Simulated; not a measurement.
**A series on the Fe3Al structure: MgMo3, MgRh3, MgCd3: table of relaxed lattice constants and trends, by script**

A script is to give a table of relaxed lattice constants and trends; the system is a series on the Fe3Al structure: MgMo3, MgRh3, MgCd3.

Computed with the Python package of the program. Level of theory: DFT PBEsol, plane waves, PAW.

## 1. The structure

MgMo3 Fm-3m: It takes space group Fm-3m (No. 225, cubic). The conventional cell has a = 7.330 Å, b = 7.330 Å, c = 7.330 Å, α = 90.00°, β = 90.00°, γ = 90.00°. Around Mg (site symmetry m-3m) lie 8 Mo at 3.17 Å. Mo (site symmetry m-3m) has 8 Mo at 3.17 Å as nearest neighbours. Mo (site symmetry -43m) is surrounded by 4 Mg at 3.17 Å and 4 Mo at 3.17 Å.

MgRh3 Fm-3m: Symmetry: Fm-3m, No. 225, cubic system. The conventional cell has a = 7.030 Å, b = 7.030 Å, c = 7.030 Å, α = 90.00°, β = 90.00°, γ = 90.00°. Around Mg (site symmetry m-3m) lie 8 Rh at 3.04 Å. Rh (site symmetry m-3m) has 8 Rh at 3.04 Å as nearest neighbours. Rh (site symmetry -43m) has 4 Mg at 3.04 Å and 4 Rh at 3.04 Å as nearest neighbours.

MgCd3 Fm-3m: The structure is cubic, space group Fm-3m (No. 225). Conventional cell: a = 7.080 Å, b = 7.080 Å, c = 7.080 Å, α = 90.00°, β = 90.00°, γ = 90.00°. Around Mg (site symmetry m-3m) lie 8 Cd at 3.07 Å. Cd (site symmetry m-3m) is surrounded by 8 Cd at 3.07 Å. Cd (site symmetry -43m) has 4 Mg at 3.07 Å and 4 Cd at 3.07 Å as nearest neighbours.

No structure file is read: the coordinates are typed or built in the script.

## 2. The script

File series.py:

```python
# -*- coding: utf-8 -*-
'''A chemical series on the Fe3Al structure: relaxed cells and their trends.'''

from dataclasses import dataclass

import dft as az
import matplotlib.pyplot as plt
import numpy as np
from tabulate import tabulate


@dataclass
class Options:
    functional: str = 'pbesol'
    cutoff_ev: int = 520
    kspacing: float = 0.27
    occupations: str = 'cold'
    smearing_width: float = 0.05


cfg = Options()


def fe3al(first, second, a):
    return (
        az.Lattice.fcc(a)
        .space_group(225)
        .atom(first, (0, 0, 0))
        .atom(second, (0.5, 0.5, 0.5))
        .atom(second, (0.25, 0.25, 0.25))
        .primitive()
    )


def ground_state(name, crystal, relax=True):
    calc = (
        crystal.calculation()
        .functional(cfg.functional)
        .basis(cfg.cutoff_ev)
        .kpoints(spacing=cfg.kspacing)
        .occupations(cfg.occupations, width=cfg.smearing_width)
        .stress()
        .band_table()
    )
    if relax:
        calc = calc.relax(force_tolerance=0.02, max_steps=40, cell=True)
    return calc.run(threads=1)

def bulk_modulus(name, outcome, step=0.01):
    # B = -V dP/dV from the pressures of two uniformly scaled cells, atoms held at their fractions
    pressure = []
    for factor in (1 - step, 1.0, 1 + step):
        cell = az.Crystal(lattice=az.Lattice.of(outcome.lattice.cell_ang * factor ** (1 / 3)))
        for site in outcome.report['lattice']['sites']:
            cell = cell.atom(site['symbol'], site['position_frac'])
        pressure.append(np.trace(ground_state(name, cell, relax=False).report['stress_gpa']) / 3)
    slope, bend = (pressure[0] - pressure[2]) / (2 * step), abs(pressure[0] + pressure[2] - 2 * pressure[1])
    # a jump of mesh or basis between the cells shows as a kink: no modulus then
    return float(slope) if bend < 12 * step**2 * abs(slope) + 0.15 and abs(pressure[1]) < 1.5 else float('nan')


def volume_per_atom(outcome):
    return abs(np.linalg.det(outcome.lattice.cell_ang)) / len(outcome.lattice.sites)


def main():
    # rough a for each member; the cell is relaxed
    phases = {}
    phases['MgMo3'] = fe3al('Mg', 'Mo', 7.33)
    phases['MgRh3'] = fe3al('Mg', 'Rh', 7.03)
    phases['MgCd3'] = fe3al('Mg', 'Cd', 7.08)

    done = {}
    for name, crystal in phases.items():
        done[name] = ground_state(name, crystal)
        print(f'{name}: {done[name].report["energy_sigma0_ev"]:.4f} eV, {len(done[name].lattice.sites)} atoms')

    rows = [(name, (4 * len(o.lattice.sites) * volume_per_atom(o)) ** (1 / 3), volume_per_atom(o), bulk_modulus(name, o)) for name, o in done.items()]
    print(tabulate(rows, headers=['compound', 'a (A)', 'V (A^3/atom)', 'B (GPa)'], floatfmt='.4f', tablefmt='plain'))
    plt.figure(figsize=(4.5, 3))
    plt.bar([row[0] for row in rows], [row[1] for row in rows])
    plt.ylabel('a (A)')
    plt.tight_layout()
    plt.savefig('series.png', dpi=100)


if __name__ == '__main__':
    main()
```

## 3. The calls as engine input

The package turns the script's settings into the engine's input (first run):

```yaml
crystal:
  lattice:
    bravais: fcc
    a: 7.33
  space_group: 225
  atoms:
    - { symbol: Mg, position: [0.0, 0.0, 0.0] }
    - { symbol: Mo, position: [0.5, 0.5, 0.5] }
    - { symbol: Mo, position: [0.25, 0.25, 0.25] }
  reduce_to_primitive: true
basis:
  ecutwfc: 520.0
kpoints:
  mp_grid:
    kspacing: 0.27
hamiltonian:
  xc: pbesol
scf:
  occupations:
    method: cold
    width: 0.05
relax:
  f_tol: 0.02
  max_steps: 40
  cell: {}
output:
  stress: true
  eigenvalues: true
```

## 4. Launch

Launch:

```
$ python series.py
```

What it wrote:

```text
MgMo3: -16602.7685 eV, 4 atoms
MgRh3: -20928.1822 eV, 4 atoms
MgCd3: -26464.3075 eV, 4 atoms
compound      a (A)    V (A^3/atom)    B (GPa)
MgMo3        6.2953         15.5929   201.1982
MgRh3        6.1052         14.2225   192.3180
MgCd3        6.9100         20.6212    43.2772
```

It took 44 s on 1 thread of Intel Xeon Platinum 8559C (Emerald Rapids), shared host; peak memory 0.57 GiB.

## 5. What each run gave

The 12 runs, in the order started:

| run | kind of run | system | energy (eV/atom) | final volume (Å³/atom) | pressure (GPa) | SCF cycles in all | CPU time (s) |
| --- | --- | --- | --- | --- | --- | --- | --- |
| 1 | relaxation | MgMo3 (4 atoms) | -4150.6921 | 15.59 | -0.01 | 38 | 12 |
| 2 | relaxation | MgRh3 (4 atoms) | -5232.0456 | 14.22 | -0.01 | 45 | 12 |
| 3 | relaxation | MgCd3 (4 atoms) | -6616.0769 | 20.62 | 0.02 | 21 | 6.8 |
| 4 | single point | MgMo3 (4 atoms) | -4150.6919 | 15.44 | 2.48 | 6 | 1.1 |
| 5 | single point | MgMo3 (4 atoms) | -4150.6933 | 15.59 | 0.42 | 6 | 1.1 |
| 6 | single point | MgMo3 (4 atoms) | -4150.6927 | 15.75 | -1.55 | 6 | 1.1 |
| 7 | single point | MgRh3 (4 atoms) | -5232.0444 | 14.08 | 1.83 | 8 | 1.2 |
| 8 | single point | MgRh3 (4 atoms) | -5232.0451 | 14.22 | -0.15 | 8 | 1.3 |
| 9 | single point | MgRh3 (4 atoms) | -5232.0442 | 14.36 | -2.02 | 8 | 1.2 |
| 10 | single point | MgCd3 (4 atoms) | -6616.0767 | 20.42 | 0.50 | 6 | 1.4 |
| 11 | single point | MgCd3 (4 atoms) | -6616.0769 | 20.62 | 0.02 | 6 | 1.4 |
| 12 | single point | MgCd3 (4 atoms) | -6616.0765 | 20.83 | -0.37 | 7 | 1.4 |

Energies are extrapolated to zero smearing width, as in the script. Totals carry meaning only in balanced differences at one level of theory.

## 6. How the relaxation of run 2 went

Step by step:

```csv
step,energy from step 1 (eV/cell),largest force component (eV/Å),pressure (GPa),volume (Å³)
1,0.0000,0.0000,-28.51,86.86
2,-2.1259,0.0000,-26.87,74.76
3,-3.6892,0.0000,-16.82,63.85
4,-4.0051,0.0000,11.21,54.05
5,-4.0991,0.0000,-0.46,57.02
6,-4.0993,0.0000,-0.01,56.89
7,-4.0983,0.0000,-0.01,56.89
```

Step 1 is the start. Step 7 repeats the geometry before it on a plane-wave basis chosen anew for that cell, so its energy need not be comparable with the rows above.

Lengths and angles in the start's conventional setting:

|  | before | after | change |
| --- | --- | --- | --- |
| a (Å) | 7.030 | 6.105 | -13.2 % |
| b (Å) | 7.030 | 6.105 | -13.2 % |
| c (Å) | 7.030 | 6.105 | -13.2 % |
| volume (Å³/atom) | 21.71 | 14.22 | -34.5 % |
| shortest distance (Å) | 3.044 | 2.644 | -13.2 % |
| space group (0.01 Å) | Fm-3m | Fm-3m | same |

The run keeps the 48 symmetry operations of the start, so it could not have lowered the symmetry.

## 7. The relaxation of run 3, step by step

Step by step:

| step | E - E(step 1) (eV/cell) | largest force component (eV/Å) | pressure (GPa) | volume (Å³) |
| --- | --- | --- | --- | --- |
| 1 | 0.0000 | 0.0000 | -2.63 | 88.72 |
| 2 | -0.0485 | 0.0000 | -0.35 | 83.27 |
| 3 | -0.0493 | 0.0000 | 0.02 | 82.48 |
| 4 | -0.0492 | 0.0000 | 0.02 | 82.48 |

Step 1 is the start. Step 4 repeats the geometry before it on a plane-wave basis chosen anew for that cell, so its energy need not be comparable with the rows above.

Lengths and angles in the start's conventional setting:

|  | before | after | change |
| --- | --- | --- | --- |
| a (Å) | 7.080 | 6.910 | -2.4 % |
| b (Å) | 7.080 | 6.910 | -2.4 % |
| c (Å) | 7.080 | 6.910 | -2.4 % |
| volume (Å³/atom) | 22.18 | 20.62 | -7.0 % |
| shortest distance (Å) | 3.066 | 2.992 | -2.4 % |
| space group (0.01 Å) | Fm-3m | Fm-3m | same |

The run keeps the 48 symmetry operations of the start, so it could not have lowered the symmetry.

## 8. Summary of results

| quantity | value |
| --- | --- |
| runs compared | 12 |
| MgMo3 (run 1): relaxed volume, space group | 15.59 Å³/atom, Fm-3m |
| MgRh3 (run 2): relaxed volume, space group | 14.22 Å³/atom, Fm-3m |
| MgCd3 (run 3): relaxed volume, space group | 20.62 Å³/atom, Fm-3m |

From smallest to largest: MgRh3 (14.22 Å³), MgMo3 (15.59 Å³) and MgCd3 (20.62 Å³). The largest is 45 % above the smallest. In run 2, the volume shrank by 34.5 % over 5 moves, and the space group stayed Fm-3m. In run 3, the volume shrank by 7.0 % over 2 moves, and the space group stayed Fm-3m. Reading the output:
- The run is spin-unpolarised.
- For the metals among these cells the mesh is coarse, so their volumes and pressures are rough.
- The bulk modulus is taken at fixed shape and positions, an upper value where these are free.
- Pressure is positive in compression.
- The cells are built on a prototype by substitution; a member may or may not take this structure in nature. Whether this is the phase that is stable at ambient conditions was not tested.
